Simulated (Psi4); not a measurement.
# CuNH2 (SMILES [NH2][Cu]): r2SCAN/6-31G(d) (spherical functions, sweep point 5)

What is the vertical singlet–triplet gap of CuNH2 at r2SCAN/6-31G* (spherical functions, sweep point 5)? 

The results are computed with Psi4 1.11.

4 further runs of the same task are left out: 4 set aside as unsound or not needed.

### 1 The molecule

CuNH2: 4 atoms, total charge 0, spin state singlet. SMILES: `[NH2][Cu]`. Geometry: relaxed at PBE0-D4/def2-TZVP.

Bond lengths: N1–Cu2 1.830 Å, N1–H3 1.019 Å, N1–H4 1.019 Å. Angles: Cu2–N1–H3 107.0°, Cu2–N1–H4 107.0°, H3–N1–H4 104.5°.

### 2 The energy at r2SCAN/6-31G(d) (spherical functions, sweep point 5)

File input.in:

```
memory 1600 MB

molecule geom {
  0 1
  N     -0.277300     0.250900     0.117500
  Cu     1.383600    -0.301600     0.652600
  H     -0.862400    -0.581500     0.055500
  H     -0.188400     0.571900    -0.845900
  symmetry c1
}

set globals {
  basis                6-31G*
  puream               true
  scf_type             pk
  dft_radial_points    75
  dft_spherical_points 302
}

e = energy("r2scan")
```

On the command line:

```
psi4 -i input.in -o input.out -n 1
```

input.out (excerpt; [...] marks lines left out):

```text
[...]
  Running in c1 symmetry.
[...]
  Nuclear repulsion =   79.397725323578655
[...]
  Multiplicity = 1
[...]
  Nalpha       = 19
  Nbeta        = 19
[...]
    Number of basis functions: 52
[...]
   @RKS iter   1: -1693.30448703793490    3.64479e-01   6.19101e-02 ADIIS/DIIS
[...]
   @RKS iter  13: -1696.05763332906372   -3.17027e-09   1.31670e-07 DIIS
[...]
    Orbital Energies [Eh]
    ---------------------
    Doubly Occupied:
       1A   -322.426642     2A    -38.624584     3A    -33.813786
       4A    -33.800566     5A    -33.800304     6A    -14.138349
       7A     -4.214747     8A     -2.714335     9A     -2.684574
      10A     -2.683402    11A     -0.770383    12A     -0.410398
      13A     -0.316682    14A     -0.227300    15A     -0.170421
      16A     -0.169833    17A     -0.155142    18A     -0.147640
      19A     -0.146979
[...]
  @RKS Final Energy: -1696.05763332906372
   => Energetics <=
    Nuclear Repulsion Energy =             79.3977253235786549
    One-Electron Energy =               -2521.4477200282926788
    Two-Electron Energy =                 820.8337029122336617
    DFT Exchange-Correlation Energy =     -74.8413415365831298
    Empirical Dispersion Energy =           0.0000000000000000
    VV10 Nonlocal Energy =                  0.0000000000000000
    Total Energy =                      -1696.0576333290637194
[...]
 Multipole Moments:
 ------------------------------------------------------------------------------------
     Multipole            Electronic (a.u.)      Nuclear  (a.u.)        Total (a.u.)
 ------------------------------------------------------------------------------------
 L = 1.  Multiply by 2.5417464519 to convert [e a0] to [Debye]
 Dipole X            :          5.2198225           -4.5308784            0.6889441
 Dipole Y            :         -1.2925238            0.8489829           -0.4435409
 Dipole Z            :          2.2496301           -2.3019292           -0.0522991
 Magnitude           :                                                    0.8210406
[...]
```

It took 4.8 s on 1 thread of Intel Xeon 6975P-C (Granite Rapids), shared host; peak memory 0.52 GiB.

### 3 The triplet

File cuh2n.inp:

```
memory 1600 MB

molecule m {
  0 3
  N     -0.277300     0.250900     0.117500
  Cu     1.383600    -0.301600     0.652600
  H     -0.862400    -0.581500     0.055500
  H     -0.188400     0.571900    -0.845900
  units angstrom
  symmetry c1
}

set {
  basis 6-31G*
  reference uks
  puream true
  scf_type pk
  dft_radial_points 75
  dft_spherical_points 302
  maxiter 150
}

e_tot, wfn = energy('r2scan', return_wfn=True)
```

On the command line:

```
psi4 cuh2n.inp cuh2n.out -n 1
```

cuh2n.out (excerpt; [...] marks lines left out):

```text
[...]
  Running in c1 symmetry.
[...]
  Nuclear repulsion =   79.397725323578655
[...]
  Multiplicity = 3
[...]
  Nalpha       = 20
  Nbeta        = 18
[...]
    Number of basis functions: 52
[...]
   @UKS iter   1: -1693.10957882742491    5.59388e-01   6.22168e-02 ADIIS/DIIS
[...]
   @UKS iter  16: -1696.02554160949035   -9.03628e-09   8.74499e-07 DIIS
[...]
   @S^2 Observed:                2.003651036E+00
[...]
    Orbital Energies [Eh]
    ---------------------
    Alpha Occupied:
       1A   -322.515626     2A    -38.727052     3A    -33.922175
       4A    -33.904428     5A    -33.887361     6A    -14.166517
       7A     -4.320526     8A     -2.831020     9A     -2.797776
      10A     -2.764468    11A     -0.807851    12A     -0.441870
      13A     -0.363886    14A     -0.316783    15A     -0.247219
      16A     -0.246328    17A     -0.243206    18A     -0.236752
      19A     -0.231726    20A     -0.146443
    Alpha Virtual:
      21A     -0.020093    22A     -0.016339    23A      0.032924
      24A      0.129983    25A      0.144576    26A      0.180976
[...]
  @UKS Final Energy: -1696.02554160949035
   => Energetics <=
    Nuclear Repulsion Energy =             79.3977253235786549
    One-Electron Energy =               -2518.8665668185230970
    Two-Electron Energy =                 818.2111768139072865
    DFT Exchange-Correlation Energy =     -74.7678769284530631
    Empirical Dispersion Energy =           0.0000000000000000
    VV10 Nonlocal Energy =                  0.0000000000000000
    Total Energy =                      -1696.0255416094903467
[...]
 Multipole Moments:
 ------------------------------------------------------------------------------------
     Multipole            Electronic (a.u.)      Nuclear  (a.u.)        Total (a.u.)
 ------------------------------------------------------------------------------------
 L = 1.  Multiply by 2.5417464519 to convert [e a0] to [Debye]
 Dipole X            :          4.2581457           -4.5308784           -0.2727327
 Dipole Y            :         -1.1225257            0.8489829           -0.2735429
 Dipole Z            :          1.7479431           -2.3019292           -0.5539860
 Magnitude           :                                                    0.6753587
[...]
```

Wall time 6.6 s (1 thread of Intel Xeon 6975P-C (Granite Rapids), shared host); peak memory 0.52 GiB.

### 4 Summary of results

At r2SCAN/6-31G* (spherical functions, sweep point 5):

| quantity | value |
| --- | --- |
| singlet: total energy | -1696.05763 Eh |
| singlet: dipole moment | 2.09 D |
| singlet: HOMO energy | -4.00 eV |
| singlet: LUMO energy | -2.64 eV |
| singlet: HOMO–LUMO gap | 1.36 eV |
| triplet: total energy | -1696.02554 Eh |
| triplet: dipole moment | 1.72 D |
| triplet: HOMO energy (highest over α and β) | -3.98 eV |
| triplet: ⟨S²⟩ | 2.004 |
| vertical energy of the triplet above the singlet | 0.873 eV |

What this shows: At this shape the triplet lies 0.87 eV (84.3 kJ/mol) above the singlet.
